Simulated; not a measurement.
**CH2BClF−: an energy map over angle H5–C1–B2 and dihedral H5–C1–B2–F3**

A grid of calculations on CH2BClF, SMILES [CH2-]B(F)Cl, charge −1, to see where the energy is lowest and how it rises around there.

Method: RKS CAM-B3LYP-D4/def2-SVPD; program: unnamed code.

## Step 1: Where the work starts

SMILES `[CH2-]B(F)Cl`, 6 atoms, charge -1, spin multiplicity 1.

Atoms are counted from 1 here; the program's logs count them from 0.

Bond lengths: C1–B2 1.448 Å, C1–H5 1.104 Å, C1–H6 1.101 Å, B2–F3 1.398 Å, B2–Cl4 1.894 Å. Angles: B2–C1–H5 121.8°, B2–C1–H6 123.3°, H5–C1–H6 115.0°, C1–B2–F3 127.7°, C1–B2–Cl4 123.4°, F3–B2–Cl4 108.9°.

Coordinates:

```xyz
6
charge -1, multiplicity 1
C    -0.0101    0.8447    0.0475
B     0.1278   -0.5966    0.0150
F     1.2230   -1.3591    0.4300
Cl   -1.2249   -1.7599   -0.6203
H     0.7961    1.4972    0.4265
H    -0.9118    1.3737   -0.2987
```

This geometry comes from a loose relaxation at PBE in a small basis, which is not shown.

## Step 2: Relaxing the molecule

File input.yaml:

```yaml
crystal:
  periodic: [false, false, false]
  atoms:
    - { symbol: C, position_ang: [-0.010098, 0.844711, 0.047494] }
    - { symbol: B, position_ang: [0.127752, -0.596615, 0.014978] }
    - { symbol: F, position_ang: [1.222952, -1.359077, 0.43001] }
    - { symbol: Cl, position_ang: [-1.224891, -1.759907, -0.620261] }
    - { symbol: H, position_ang: [0.796113, 1.497221, 0.42648] }
    - { symbol: H, position_ang: [-0.911819, 1.373667, -0.2987] }
total_charge: -1
basis:
  gaussian: { orbitals: def2-SVPD }
hamiltonian:
  xc: { name: CAM-B3LYP }
  dispersion: d4
output:
  forces: true
relax:
  f_tol: 0.003
  max_steps: 120
```

Started as:

```
$ dft run input.yaml --threads 1 --pin off --max-ram 2560MiB --backend cpu --events-out ev --progress --plain --runs-dir out
```

What it wrote (excerpt; [...] marks lines left out):

```text
Warning: RAYON_NUM_THREADS=1 ignored (pool sized by the plan → 1); use --threads N
[...]
Functional definition: CAM-B3LYP
[...]
917 factors; their error is unknown
403 factors; integrals over basis functions are off by at most 9.1e-7 eV
[...]
mean field -16980.74444667 eV, -624.0308484532 hartree, gradient 3.5e-5 eV, S^2 0.000000; 0 other end points of the search recorded, 0 dependent functions left out
[...]
reference -16980.74456130 eV, -624.0308526657 hartree; 20, 20 occupied and 86, 86 virtual orbitals, 917 factors
relax step   1: F+E_penalty+E_count = -16980.84594803 eV  Δ(F+E_penalty+E_count) = +0.000e0 eV  max|allowed force component| = 4.425e-1 eV/Å  Δτ_max = 0.0000 Å  (27 SCF iters, accepted)
[...]
relax step   5: F+E_penalty+E_count = -16980.85962302 eV  Δ(F+E_penalty+E_count) = -4.009e-5 eV  max|allowed force component| = 1.177e-2 eV/Å  Δτ_max = 0.0029 Å  (33 SCF iters, accepted)
[...]
relax step   6: F+E_penalty+E_count = -16980.85963718 eV  Δ(F+E_penalty+E_count) = -1.415e-5 eV  max|allowed force component| = 1.446e-3 eV/Å  Δτ_max = 0.0013 Å  (24 SCF iters, accepted)
917 factors; their error is unknown
403 factors; integrals over basis functions are off by at most 8.9e-7 eV
[...]
mean field -16980.75781644 eV, -624.0313397830 hartree, gradient 2.3e-5 eV, S^2 0.000000; 1 other end points of the search recorded, 0 dependent functions left out
[...]
reference -16980.75793053 eV, -624.0313439759 hartree; 20, 20 occupied and 86, 86 virtual orbitals, 917 factors
Total energy: -16980.85975127 eV, -624.0350858190 hartree
Atom 0 at    -0.008376     0.838474     0.047771 Å, force    -0.000814    -0.001446    -0.000415 eV/Å
Atom 1 at     0.127662    -0.588166     0.017556 Å, force     0.000368     0.000819     0.000181 eV/Å
Atom 2 at     1.208783    -1.345372     0.424546 Å, force    -0.000472    -0.000035    -0.000216 eV/Å
Atom 3 at    -1.215395    -1.748820    -0.616573 Å, force     0.000052    -0.000519     0.000017 eV/Å
Atom 4 at     0.791908     1.484729     0.422826 Å, force     0.000751     0.000755     0.000392 eV/Å
Atom 5 at    -0.904573     1.359155    -0.296125 Å, force     0.000115     0.000426     0.000040 eV/Å
Dipole moment:    -0.070209    -0.351269    -0.050924 e Å
```

Run time: 27 s. Hardware: 1 thread of Arm Neoverse V1, shared host; peak memory 0.23 GiB.

Energy and force along the way:

| step | energy from step 1 (eV) | largest force component (eV/Å) |
| --- | --- | --- |
| 1 | 0.0000 | 0.4425 |
| 2 | -0.0121 | 0.2031 |
| 3 | -0.0125 | 0.1401 |
| 4 | -0.0136 | 0.0530 |
| 5 | -0.0137 | 0.0118 |
| 6 | -0.0137 | 0.0014 |

Bonds that changed most:

| bond | before (Å) | after (Å) | change (Å) |
| --- | --- | --- | --- |
| B2–F3 | 1.398 | 1.381 | -0.016 |
| C1–B2 | 1.448 | 1.433 | -0.015 |
| C1–H5 | 1.104 | 1.095 | -0.009 |
| C1–H6 | 1.101 | 1.092 | -0.009 |
| B2–Cl4 | 1.894 | 1.885 | -0.009 |

## Step 3: Setting up the map

- angle H5–C1–B2: 13 values from 96.7 to 146.7 °
- dihedral H5–C1–B2–F3: 12 values from −180 to 150 °, periodic

Nothing else is relaxed (all other coordinates rigid). Energies count from the relaxed molecule at the same level.

Below, 3 of the grid's runs; all are launched alike.

## Step 4: The run at angle H5–C1–B2 = 134.2°, dihedral H5–C1–B2–F3 = 90°

File input.yaml:

```yaml
crystal:
  periodic: [false, false, false]
  atoms:
    - { symbol: C, position_ang: [-0.008376, 0.838474, 0.047771] }
    - { symbol: B, position_ang: [0.127662, -0.588166, 0.017556] }
    - { symbol: F, position_ang: [-0.212898, -1.493206, 1.003836] }
    - { symbol: Cl, position_ang: [0.833096, -1.535808, -1.451245] }
    - { symbol: H, position_ang: [0.639426, 1.660375, 0.369638] }
    - { symbol: H, position_ang: [-0.904573, 1.359155, -0.296125] }
total_charge: -1
basis:
  gaussian: { orbitals: def2-SVPD }
hamiltonian:
  xc: { name: CAM-B3LYP }
  dispersion: d4
output:
  forces: true
```

Started as:

```
$ dft run input.yaml --threads 1 --pin off --max-ram 2560MiB --backend cpu --events-out ev --progress --plain --runs-dir out
```

What it wrote (excerpt; [...] marks lines left out):

```text
Warning: RAYON_NUM_THREADS=1 ignored (pool sized by the plan → 1); use --threads N
[...]
[... 1 set-up line as earlier in the session ...]
[...]
917 factors; their error is unknown
362 factors; integrals over basis functions are off by at most 2.0e-5 eV
[...]
mean field -16979.10153789 eV, -623.9704726691 hartree, gradient 1.6e-5 eV, S^2 0.000000; 0 other end points of the search recorded, 0 dependent functions left out
[...]
reference -16979.10165506 eV, -623.9704769749 hartree; 20, 20 occupied and 86, 86 virtual orbitals, 917 factors
Total energy: -16979.20311128 eV, -623.9742054224 hartree
Atom 0 at    -0.008376     0.838474     0.047771 Å, force    -0.396223     1.987146     0.161635 eV/Å
Atom 1 at     0.127662    -0.588166     0.017556 Å, force    -0.012713    -0.194423     0.754218 eV/Å
Atom 2 at    -0.212898    -1.493206     1.003836 Å, force     0.289225    -0.246255    -0.752809 eV/Å
Atom 3 at     0.833096    -1.535808    -1.451245 Å, force     0.033944    -0.642649    -0.020265 eV/Å
Atom 4 at     0.639426     1.660375     0.369638 Å, force     0.548254    -0.531205     0.125686 eV/Å
Atom 5 at    -0.904573     1.359155    -0.296125 Å, force    -0.462488    -0.372613    -0.268465 eV/Å
Dipole moment:     0.122156    -0.588789    -0.189130 e Å
```

Run time: 3.8 s. Hardware: 1 thread of Arm Neoverse V1, shared host; peak memory 0.21 GiB.

That is 1.66 eV from the zero.

## Step 5: The run at angle H5–C1–B2 = 121.7°, dihedral H5–C1–B2–F3 = 0°

File input.yaml:

```yaml
crystal:
  periodic: [false, false, false]
  atoms:
    - { symbol: C, position_ang: [-0.008376, 0.838474, 0.047771] }
    - { symbol: B, position_ang: [0.127662, -0.588166, 0.017556] }
    - { symbol: F, position_ang: [1.208791, -1.345371, 0.424527] }
    - { symbol: Cl, position_ang: [-1.215407, -1.748822, -0.616545] }
    - { symbol: H, position_ang: [0.791789, 1.484899, 0.422787] }
    - { symbol: H, position_ang: [-0.904573, 1.359155, -0.296125] }
total_charge: -1
basis:
  gaussian: { orbitals: def2-SVPD }
hamiltonian:
  xc: { name: CAM-B3LYP }
  dispersion: d4
output:
  forces: true
```

Started as:

```
$ dft run input.yaml --threads 1 --pin off --max-ram 2560MiB --backend cpu --events-out ev --progress --plain --runs-dir out
```

What it wrote (excerpt; [...] marks lines left out):

```text
Warning: RAYON_NUM_THREADS=1 ignored (pool sized by the plan → 1); use --threads N
[...]
[... 1 set-up line as earlier in the session ...]
[...]
917 factors; their error is unknown
362 factors; integrals over basis functions are off by at most 2.1e-5 eV
[...]
mean field -16980.75781604 eV, -624.0313397685 hartree, gradient 2.4e-5 eV, S^2 0.000000; 0 other end points of the search recorded, 0 dependent functions left out
[...]
reference -16980.75793013 eV, -624.0313439611 hartree; 20, 20 occupied and 86, 86 virtual orbitals, 917 factors
Total energy: -16980.85975067 eV, -624.0350857972 hartree
Atom 0 at    -0.008376     0.838474     0.047771 Å, force    -0.001234    -0.000630    -0.000541 eV/Å
Atom 1 at     0.127662    -0.588166     0.017556 Å, force     0.000628     0.000975     0.000294 eV/Å
Atom 2 at     1.208791    -1.345371     0.424527 Å, force    -0.000477    -0.000078    -0.000201 eV/Å
Atom 3 at    -1.215407    -1.748822    -0.616545 Å, force     0.000096    -0.000438     0.000026 eV/Å
Atom 4 at     0.791789     1.484899     0.422787 Å, force     0.001242     0.000091     0.000533 eV/Å
Atom 5 at    -0.904573     1.359155    -0.296125 Å, force    -0.000255     0.000079    -0.000112 eV/Å
Dipole moment:    -0.070220    -0.351264    -0.050925 e Å
```

It took 3.6 s on 1 thread of Arm Neoverse V1, shared host; peak memory 0.22 GiB.

That is 0.00 eV from the zero.

## Step 6: Point angle H5–C1–B2 = 109.2°, dihedral H5–C1–B2–F3 = 60°

File input.yaml:

```yaml
crystal:
  periodic: [false, false, false]
  atoms:
    - { symbol: C, position_ang: [-0.008376, 0.838474, 0.047771] }
    - { symbol: B, position_ang: [0.127662, -0.588166, 0.017556] }
    - { symbol: F, position_ang: [0.343848, -1.441766, 1.081724] }
    - { symbol: Cl, position_ang: [0.030888, -1.609926, -1.563482] }
    - { symbol: H, position_ang: [0.906219, 1.278778, 0.458157] }
    - { symbol: H, position_ang: [-0.904573, 1.359155, -0.296125] }
total_charge: -1
basis:
  gaussian: { orbitals: def2-SVPD }
hamiltonian:
  xc: { name: CAM-B3LYP }
  dispersion: d4
output:
  forces: true
```

Started as:

```
$ dft run input.yaml --threads 1 --pin off --max-ram 2560MiB --backend cpu --events-out ev --progress --plain --runs-dir out
```

What it wrote (excerpt; [...] marks lines left out):

```text
Warning: RAYON_NUM_THREADS=1 ignored (pool sized by the plan → 1); use --threads N
[...]
[... 1 set-up line as earlier in the session ...]
[...]
917 factors; their error is unknown
362 factors; integrals over basis functions are off by at most 2.3e-5 eV
[...]
mean field -16979.62900158 eV, -623.9898566023 hartree, gradient 3.6e-5 eV, S^2 0.000000; 0 other end points of the search recorded, 0 dependent functions left out
[...]
reference -16979.62911857 eV, -623.9898609013 hartree; 20, 20 occupied and 86, 86 virtual orbitals, 917 factors
Total energy: -16979.73128592 eV, -623.9936154824 hartree
Atom 0 at    -0.008376     0.838474     0.047771 Å, force     0.158789    -0.139441     0.205457 eV/Å
Atom 1 at     0.127662    -0.588166     0.017556 Å, force    -0.586578    -0.576075     0.172892 eV/Å
Atom 2 at     0.343848    -1.441766     1.081724 Å, force     0.745120    -0.087512    -0.471818 eV/Å
Atom 3 at     0.030888    -1.609926    -1.563482 Å, force    -0.403312    -0.489324    -0.024718 eV/Å
Atom 4 at     0.906219     1.278778     0.458157 Å, force    -0.587803     0.830505     0.670754 eV/Å
Atom 5 at    -0.904573     1.359155    -0.296125 Å, force     0.673784     0.461847    -0.552567 eV/Å
Dipole moment:     0.063569    -0.478476    -0.157919 e Å
```

Run time: 3.7 s. Hardware: 1 thread of Arm Neoverse V1, shared host; peak memory 0.21 GiB.

That is 1.13 eV from the zero.

## Step 7: The map

91 points were computed, 65 more follow by symmetry. Energies in eV, from the relaxed molecule at the same level:

| dihedral H5–C1–B2–F3 (°) ↓, angle H5–C1–B2 (°) → | 96.7 | 100.9 | 105.0 | 109.2 | 113.4 | 117.5 | 121.7 | 125.9 | 130.0 | 134.2 | 138.4 | 142.5 | 146.7 |
| --- | --- | --- | --- | --- | --- | --- | --- | --- | --- | --- | --- | --- | --- |
| 150 | 0.78 | 0.63 | 0.51 | 0.42 | 0.35 | 0.31 | 0.29 | 0.30 | 0.33 | 0.39 | 0.47 | 0.58 | 0.72 |
| 120 | 1.47 | 1.34 | 1.23 | 1.14 | 1.07 | 1.03 | 1.01 | 1.02 | 1.05 | 1.10 | 1.18 | 1.28 | 1.40 |
| 90 | 1.97 | 1.85 | 1.76 | 1.68 | 1.62 | 1.59 | 1.57 | 1.58 | 1.61 | 1.66 | 1.73 | 1.82 | 1.94 |
| 60 | 1.45 | 1.32 | 1.21 | 1.13 | 1.07 | 1.03 | 1.01 | 1.02 | 1.05 | 1.11 | 1.19 | 1.29 | 1.41 |
| 30 | 0.74 | 0.60 | 0.49 | 0.40 | 0.34 | 0.30 | 0.29 | 0.30 | 0.33 | 0.39 | 0.48 | 0.59 | 0.73 |
| 0 | 0.45 | 0.31 | 0.20 | 0.11 | 0.05 | 0.01 | 0.00 | 0.01 | 0.05 | 0.11 | 0.20 | 0.32 | 0.46 |
| −30 | 0.74 | 0.60 | 0.49 | 0.40 | 0.34 | 0.30 | 0.29 | 0.30 | 0.33 | 0.39 | 0.48 | 0.59 | 0.73 |
| −60 | 1.45 | 1.32 | 1.21 | 1.13 | 1.07 | 1.03 | 1.01 | 1.02 | 1.05 | 1.11 | 1.19 | 1.29 | 1.41 |
| −90 | 1.97 | 1.85 | 1.76 | 1.68 | 1.62 | 1.59 | 1.57 | 1.58 | 1.61 | 1.66 | 1.73 | 1.82 | 1.94 |
| −120 | 1.47 | 1.34 | 1.23 | 1.14 | 1.07 | 1.03 | 1.01 | 1.02 | 1.05 | 1.10 | 1.18 | 1.28 | 1.40 |
| −150 | 0.78 | 0.63 | 0.51 | 0.42 | 0.35 | 0.31 | 0.29 | 0.30 | 0.33 | 0.39 | 0.47 | 0.58 | 0.72 |
| −180 | 0.50 | 0.35 | 0.23 | 0.13 | 0.06 | 0.02 | 0.00 | 0.01 | 0.05 | 0.11 | 0.20 | 0.31 | 0.45 |

On the same grid, largest force on an atom (eV/Å):

```tsv
dihedral H5–C1–B2–F3 (°) ↓, angle H5–C1–B2 (°) →	96.7	100.9	105.0	109.2	113.4	117.5	121.7	125.9	130.0	134.2	138.4	142.5	146.7
150	2.06	1.75	1.46	1.17	0.90	0.70	0.59	0.65	0.83	1.09	1.36	1.65	1.95
120	2.00	1.75	1.51	1.29	1.09	0.95	0.89	1.13	1.39	1.63	1.84	2.01	2.15
90	1.64	1.38	1.12	1.02	0.95	1.02	1.32	1.59	1.83	2.03	2.20	2.32	2.40
60	1.93	1.68	1.44	1.22	1.02	0.88	0.88	1.14	1.40	1.64	1.85	2.02	2.16
30	1.95	1.66	1.37	1.10	0.85	0.65	0.58	0.63	0.86	1.16	1.43	1.66	1.95
0	2.12	1.79	1.45	1.09	0.72	0.36	0.00	0.36	0.69	1.01	1.30	1.60	1.92
−30	1.95	1.66	1.37	1.10	0.85	0.65	0.58	0.63	0.86	1.16	1.43	1.66	1.95
−60	1.93	1.68	1.44	1.22	1.02	0.88	0.88	1.14	1.40	1.64	1.85	2.02	2.16
−90	1.64	1.38	1.12	1.02	0.95	1.02	1.32	1.59	1.83	2.03	2.20	2.32	2.40
−120	2.00	1.75	1.51	1.29	1.09	0.95	0.89	1.13	1.39	1.63	1.84	2.01	2.15
−150	2.06	1.75	1.46	1.17	0.90	0.70	0.59	0.65	0.83	1.09	1.36	1.65	1.95
−180	2.10	1.80	1.49	1.16	0.83	0.51	0.25	0.33	0.61	0.94	1.27	1.59	1.91
```

Energy (eV) at eleven even steps along the easiest path on the interpolated surface, from its minimum near angle H5–C1–B2 = 121.7°, dihedral H5–C1–B2–F3 = 0°: 0.00, 0.08, 0.38, 0.74, 1.28, 1.57, 1.39, 0.88, 0.49, 0.13, 0.00.

## Step 8: Outcome

| quantity | value |
| --- | --- |
| lowest point | angle H5–C1–B2 = 121.7°, dihedral H5–C1–B2–F3 = 0°, 0.00 eV |
| highest computed point | angle H5–C1–B2 = 96.7°, dihedral H5–C1–B2–F3 = −90°, 1.97 eV above the lowest |
| largest force on an atom (eV/Å) | 0.00 at angle H5–C1–B2 = 121.7°, dihedral H5–C1–B2–F3 = 0° to 2.40 at angle H5–C1–B2 = 146.7°, dihedral H5–C1–B2–F3 = −90°; 0.00 at the lowest point |
| time for the whole task | 6.3 min on 1 thread, shared host |

What this shows: The lowest computed point is at angle H5–C1–B2 = 121.7°, dihedral H5–C1–B2–F3 = 0°, 0.00 eV from the relaxed molecule at the same level; the map holds 2 wells of about this depth. No other kind of well shows on this grid. The highest computed point, angle H5–C1–B2 = 96.7°, dihedral H5–C1–B2–F3 = −90°, lies 1.97 eV above the lowest. On the interpolated surface the easiest way out of the lowest well to the well at angle H5–C1–B2 = 121.7°, dihedral H5–C1–B2–F3 = −180° passes a barrier of about 1.6 eV. Round the minimum the two coordinates are nearly uncoupled.
